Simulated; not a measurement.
# CH₆GeOTe: two torsions

How does the energy of CH₆GeOTe, SMILES [CH3][GeH]([OH])[TeH] change over two coordinates at once? A grid of runs gives the map.

Program: an electronic-structure code. Level of theory: RKS PBE0-D4/def2-SVP. These are calculated values, not measurements.

## (1) Starting geometry

10 atoms, charge 0, spin multiplicity 1.

Atoms are counted from 1 here; the program's logs count them from 0.

Bond lengths: C1–Ge2 1.952 Å, C1–H5 1.106 Å, C1–H6 1.106 Å, C1–H7 1.108 Å, Ge2–O3 1.805 Å, Ge2–Te4 2.596 Å, Ge2–H8 1.561 Å, O3–H9 0.976 Å, Te4–H10 1.681 Å. Angles: Ge2–C1–H5 109.8°, Ge2–C1–H6 110.0°, Ge2–C1–H7 109.3°, H5–C1–H6 109.3°, H5–C1–H7 108.9°, H6–C1–H7 109.5°, C1–Ge2–O3 104.0°, C1–Ge2–Te4 112.9°, C1–Ge2–H8 113.6°, O3–Ge2–Te4 111.2°, O3–Ge2–H8 111.0°, Te4–Ge2–H8 104.3°, Ge2–O3–H9 110.4°, Ge2–Te4–H10 90.4°.

Coordinates:

```xyz
10
charge 0, multiplicity 1
C    -0.9043    1.1524    0.1106
Ge    0.0269   -0.4356   -0.5396
O     1.6817    0.1627   -0.9413
Te    0.1193   -2.3439    1.2173
H    -0.4189    1.5184    1.0348
H    -1.9624    0.9100    0.3247
H    -0.8550    1.9468   -0.6602
H    -0.6478   -1.0903   -1.7853
H     2.2820   -0.5875   -1.1112
H     0.7618   -1.2841    2.3534
```

This geometry comes from a loose relaxation at PBE in a small basis, which is not shown.

## (2) Geometry optimisation

input.yaml

```yaml
crystal:
  periodic: [false, false, false]
  atoms:
    - { symbol: C, position_ang: [-0.904315, 1.152379, 0.110588] }
    - { symbol: Ge, position_ang: [0.026859, -0.435552, -0.539637] }
    - { symbol: O, position_ang: [1.681746, 0.162722, -0.941326] }
    - { symbol: Te, position_ang: [0.119288, -2.343932, 1.217273] }
    - { symbol: H, position_ang: [-0.418898, 1.518385, 1.034798] }
    - { symbol: H, position_ang: [-1.962413, 0.910015, 0.324669] }
    - { symbol: H, position_ang: [-0.854954, 1.946798, -0.660209] }
    - { symbol: H, position_ang: [-0.647775, -1.090278, -1.785315] }
    - { symbol: H, position_ang: [2.282024, -0.58748, -1.111242] }
    - { symbol: H, position_ang: [0.761838, -1.284057, 2.353404] }
basis:
  gaussian: { orbitals: def2-SVP }
hamiltonian:
  xc: pbe0
  dispersion: d4
output:
  forces: true
relax:
  f_tol: 0.003
  max_steps: 120
```

Command:

```sh
$ dft run input.yaml --threads 1 --pin off --max-ram 2560MiB --backend cpu --events-out ev --progress --plain --runs-dir out
```

Output:

```text
Warning: RAYON_NUM_THREADS=1 ignored (pool sized by the plan → 1); use --threads N
The last accepted step is kept in <dir> (removed where the run ends without a failure and the disk answers)
Engine: dft, aarch64-unknown-linux-gnu
Functional definition: PBE0
  parameter a = 0.25
  parameter kappa = 0.804
  parameter beta = 0.06672455060314922
  exchange = (1 - a)*pbe_x(kappa = kappa, mu = beta*pi^2/3) + a*exact_x
  correlation = pbe_c(beta = beta)
1344 factors; integrals over basis functions are off by at most 3.7e-4 eV
mean field evaluation 1: about -66967.2250 eV, gradient 6.1e1 eV
mean field evaluation 2: about -66951.9642 eV, gradient 1.0e2 eV
mean field evaluation 4: about -66974.6375 eV, gradient 5.1e0 eV
mean field evaluation 8: about -66974.7123 eV, gradient 4.7e-2 eV
mean field evaluation 16: about -66974.7124 eV, gradient 1.6e-5 eV
mean field -66974.71235502 eV, -2461.2752819564 hartree, gradient 1.6e-5 eV, S^2 0.000000; 0 other end points of the search recorded, 0 dependent functions left out
the calculation of the forces begins
reference -66974.71238273 eV, -2461.2752829749 hartree; 38, 38 occupied and 78, 78 virtual orbitals, 1344 factors
relax step   1: F+E_penalty+E_count = -66974.91245133 eV  Δ(F+E_penalty+E_count) = +0.000e0 eV  max|allowed force component| = 7.108e-1 eV/Å  Δτ_max = 0.0000 Å  (27 SCF iters, accepted)
these checks for a lower state are left out or cut short: starts, cluster_reference, orbital_swaps, neighbouring_geometries, increment
1344 factors; integrals over basis functions are off by at most 3.6e-4 eV
mean field -66974.71834842 eV, -2461.2755022099 hartree, gradient 9.2e-6 eV, S^2 0.000000; 0 other end points of the search recorded, 0 dependent functions left out
the calculation of the forces begins
reference -66974.71837590 eV, -2461.2755032197 hartree; 38, 38 occupied and 78, 78 virtual orbitals, 1344 factors
relax step   2: F+E_penalty+E_count = -66974.92169035 eV  Δ(F+E_penalty+E_count) = -9.239e-3 eV  max|allowed force component| = 4.775e-1 eV/Å  Δτ_max = 0.0775 Å  (30 SCF iters, accepted)
these checks for a lower state are left out or cut short: starts, cluster_reference, orbital_swaps, neighbouring_geometries, increment
1344 factors; integrals over basis functions are off by at most 3.5e-4 eV
mean field -66974.73129498 eV, -2461.2759779872 hartree, gradient 2.5e-5 eV, S^2 0.000000; 0 other end points of the search recorded, 0 dependent functions left out
the calculation of the forces begins
reference -66974.73132257 eV, -2461.2759790012 hartree; 38, 38 occupied and 78, 78 virtual orbitals, 1344 factors
relax step   3: F+E_penalty+E_count = -66974.93324971 eV  Δ(F+E_penalty+E_count) = -1.156e-2 eV  max|allowed force component| = 2.102e-1 eV/Å  Δτ_max = 0.0452 Å  (30 SCF iters, accepted)
these checks for a lower state are left out or cut short: starts, cluster_reference, orbital_swaps, neighbouring_geometries, increment
1344 factors; integrals over basis functions are off by at most 3.5e-4 eV
mean field evaluation 32: about -66974.7122 eV, gradient 1.3e-2 eV
mean field -66974.73015518 eV, -2461.2759361003 hartree, gradient 2.4e-5 eV, S^2 0.000000; 0 other end points of the search recorded, 0 dependent functions left out
the calculation of the forces begins
reference -66974.73018277 eV, -2461.2759371142 hartree; 38, 38 occupied and 78, 78 virtual orbitals, 1344 factors
relax step   4: F+E_penalty+E_count = -66974.93196058 eV  Δ(F+E_penalty+E_count) = +1.289e-3 eV  max|allowed force component| = 1.984e-1 eV/Å  Δτ_max = 0.0375 Å  (30 SCF iters, rejected (line search))
these checks for a lower state are left out or cut short: starts, cluster_reference, orbital_swaps, neighbouring_geometries, increment
1344 factors; integrals over basis functions are off by at most 3.5e-4 eV
mean field -66974.73430614 eV, -2461.2760886451 hartree, gradient 2.4e-5 eV, S^2 0.000000; 0 other end points of the search recorded, 0 dependent functions left out
the calculation of the forces begins
reference -66974.73433371 eV, -2461.2760896583 hartree; 38, 38 occupied and 78, 78 virtual orbitals, 1344 factors
relax step   5: F+E_penalty+E_count = -66974.93613633 eV  Δ(F+E_penalty+E_count) = -2.887e-3 eV  max|allowed force component| = 8.811e-2 eV/Å  Δτ_max = 0.0151 Å  (31 SCF iters, accepted)
these checks for a lower state are left out or cut short: starts, cluster_reference, orbital_swaps, neighbouring_geometries, increment
1344 factors; integrals over basis functions are off by at most 3.5e-4 eV
mean field -66974.73444189 eV, -2461.2760936338 hartree, gradient 2.5e-5 eV, S^2 0.000000; 0 other end points of the search recorded, 0 dependent functions left out
the calculation of the forces begins
reference -66974.73446947 eV, -2461.2760946474 hartree; 38, 38 occupied and 78, 78 virtual orbitals, 1344 factors
relax step   6: F+E_penalty+E_count = -66974.93640998 eV  Δ(F+E_penalty+E_count) = -2.736e-4 eV  max|allowed force component| = 5.989e-2 eV/Å  Δτ_max = 0.0195 Å  (31 SCF iters, accepted)
these checks for a lower state are left out or cut short: starts, cluster_reference, orbital_swaps, neighbouring_geometries, increment
1344 factors; integrals over basis functions are off by at most 3.5e-4 eV
mean field -66974.73439031 eV, -2461.2760917383 hartree, gradient 1.3e-5 eV, S^2 0.000000; 0 other end points of the search recorded, 0 dependent functions left out
the calculation of the forces begins
reference -66974.73441786 eV, -2461.2760927509 hartree; 38, 38 occupied and 78, 78 virtual orbitals, 1344 factors
relax step   7: F+E_penalty+E_count = -66974.93653500 eV  Δ(F+E_penalty+E_count) = -1.250e-4 eV  max|allowed force component| = 5.340e-3 eV/Å  Δτ_max = 0.0199 Å  (26 SCF iters, accepted)
these checks for a lower state are left out or cut short: starts, cluster_reference, orbital_swaps, neighbouring_geometries, increment
1344 factors; integrals over basis functions are off by at most 3.5e-4 eV
mean field -66974.73454853 eV, -2461.2760975529 hartree, gradient 1.7e-5 eV, S^2 0.000000; 0 other end points of the search recorded, 0 dependent functions left out
the calculation of the forces begins
reference -66974.73457610 eV, -2461.2760985661 hartree; 38, 38 occupied and 78, 78 virtual orbitals, 1344 factors
relax step   8: F+E_penalty+E_count = -66974.93655968 eV  Δ(F+E_penalty+E_count) = -2.468e-5 eV  max|allowed force component| = 8.178e-3 eV/Å  Δτ_max = 0.0130 Å  (25 SCF iters, accepted)
these checks for a lower state are left out or cut short: starts, cluster_reference, orbital_swaps, neighbouring_geometries, increment
1344 factors; integrals over basis functions are off by at most 3.5e-4 eV
mean field evaluation 64: about -66974.7171 eV, gradient 1.7e-1 eV
mean field -66974.73457885 eV, -2461.2760986673 hartree, gradient 9.9e-6 eV, S^2 0.000000; 0 other end points of the search recorded, 0 dependent functions left out
the calculation of the forces begins
reference -66974.73460643 eV, -2461.2760996806 hartree; 38, 38 occupied and 78, 78 virtual orbitals, 1344 factors
relax step   9: F+E_penalty+E_count = -66974.93657181 eV  Δ(F+E_penalty+E_count) = -1.213e-5 eV  max|allowed force component| = 8.360e-3 eV/Å  Δτ_max = 0.0048 Å  (24 SCF iters, accepted)
these checks for a lower state are left out or cut short: starts, cluster_reference, orbital_swaps, neighbouring_geometries, increment
1344 factors; integrals over basis functions are off by at most 3.5e-4 eV
mean field -66974.73454837 eV, -2461.2760975469 hartree, gradient 4.5e-5 eV, S^2 0.000000; 0 other end points of the search recorded, 0 dependent functions left out
the calculation of the forces begins
reference -66974.73457594 eV, -2461.2760985601 hartree; 38, 38 occupied and 78, 78 virtual orbitals, 1344 factors
relax step  10: F+E_penalty+E_count = -66974.93658073 eV  Δ(F+E_penalty+E_count) = -8.920e-6 eV  max|allowed force component| = 8.903e-4 eV/Å  Δτ_max = 0.0019 Å  (21 SCF iters, accepted)
1344 factors; integrals over basis functions are off by at most 3.5e-4 eV
mean field -66974.73454837 eV, -2461.2760975469 hartree, gradient 4.5e-5 eV, S^2 0.000000; 1 other end points of the search recorded, 0 dependent functions left out
the calculation of the forces begins
reference -66974.73457594 eV, -2461.2760985601 hartree; 38, 38 occupied and 78, 78 virtual orbitals, 1344 factors
Total energy: -66974.93660830 eV, -2461.2835231124 hartree
Atom 0 at    -0.897759     1.141681     0.110772 Å, force    -0.000019     0.000660     0.000170 eV/Å
Atom 1 at     0.022859    -0.430328    -0.542207 Å, force    -0.000327     0.000589    -0.000006 eV/Å
Atom 2 at     1.660851     0.145302    -0.945046 Å, force    -0.000023     0.000029    -0.000026 eV/Å
Atom 3 at     0.130435    -2.319532     1.197386 Å, force     0.000029    -0.000461     0.000306 eV/Å
Atom 4 at    -0.404150     1.506087     1.022315 Å, force     0.000205    -0.000065     0.000030 eV/Å
Atom 5 at    -1.945997     0.904085     0.337856 Å, force    -0.000075    -0.000082     0.000279 eV/Å
Atom 6 at    -0.858075     1.931010    -0.654442 Å, force    -0.000440    -0.000018    -0.000016 eV/Å
Atom 7 at    -0.644640    -1.080498    -1.775094 Å, force     0.000280    -0.000335    -0.000890 eV/Å
Atom 8 at     2.280171    -0.579397    -1.085809 Å, force     0.000289    -0.000470     0.000056 eV/Å
Atom 9 at     0.739705    -1.269410     2.337272 Å, force     0.000081     0.000153     0.000098 eV/Å
Dipole moment:    -0.097873     0.039631    -0.044093 e Å
```

It took 92 s on 1 thread of Arm Neoverse V1, shared host; peak memory 0.32 GiB.

The steps of the relaxation: (the energy doesn't fall at every step)

```tsv
step	energy from step 1 (eV)	largest force component (eV/Å)
1	0.0000	0.7108
2	-0.0092	0.4775
3	-0.0208	0.2102
4	-0.0195	0.1984
5	-0.0237	0.0881
6	-0.0240	0.0599
7	-0.0241	0.0053
8	-0.0241	0.0082
9	-0.0241	0.0084
10	-0.0241	0.0009
```

Distances of close pairs at the start and the end, largest changes first:

```tsv
bond	before (Å)	after (Å)	change (Å)
Ge2–Te4	2.596	2.570	-0.025
Ge2–O3	1.805	1.782	-0.023
C1–Ge2	1.952	1.935	-0.017
Te4–H10	1.681	1.665	-0.016
Ge2–H8	1.561	1.545	-0.015
O3–H9	0.976	0.964	-0.012
C1–H7	1.108	1.100	-0.008
C1–H6	1.106	1.099	-0.008
```

## (3) The grid

First coordinate, dihedral C1–Ge2–O3–H9: 15 values from −180 to 156 °, periodic. Second coordinate, dihedral C1–Ge2–Te4–H10: 15 values from −180 to 156 °, periodic.

Nothing else is relaxed (all other coordinates rigid). Energies count from the relaxed molecule at the same level. Points are written as (first, second).

Below, 3 of the grid's runs; all are launched alike.

(Part 1 of 2 ends here.)
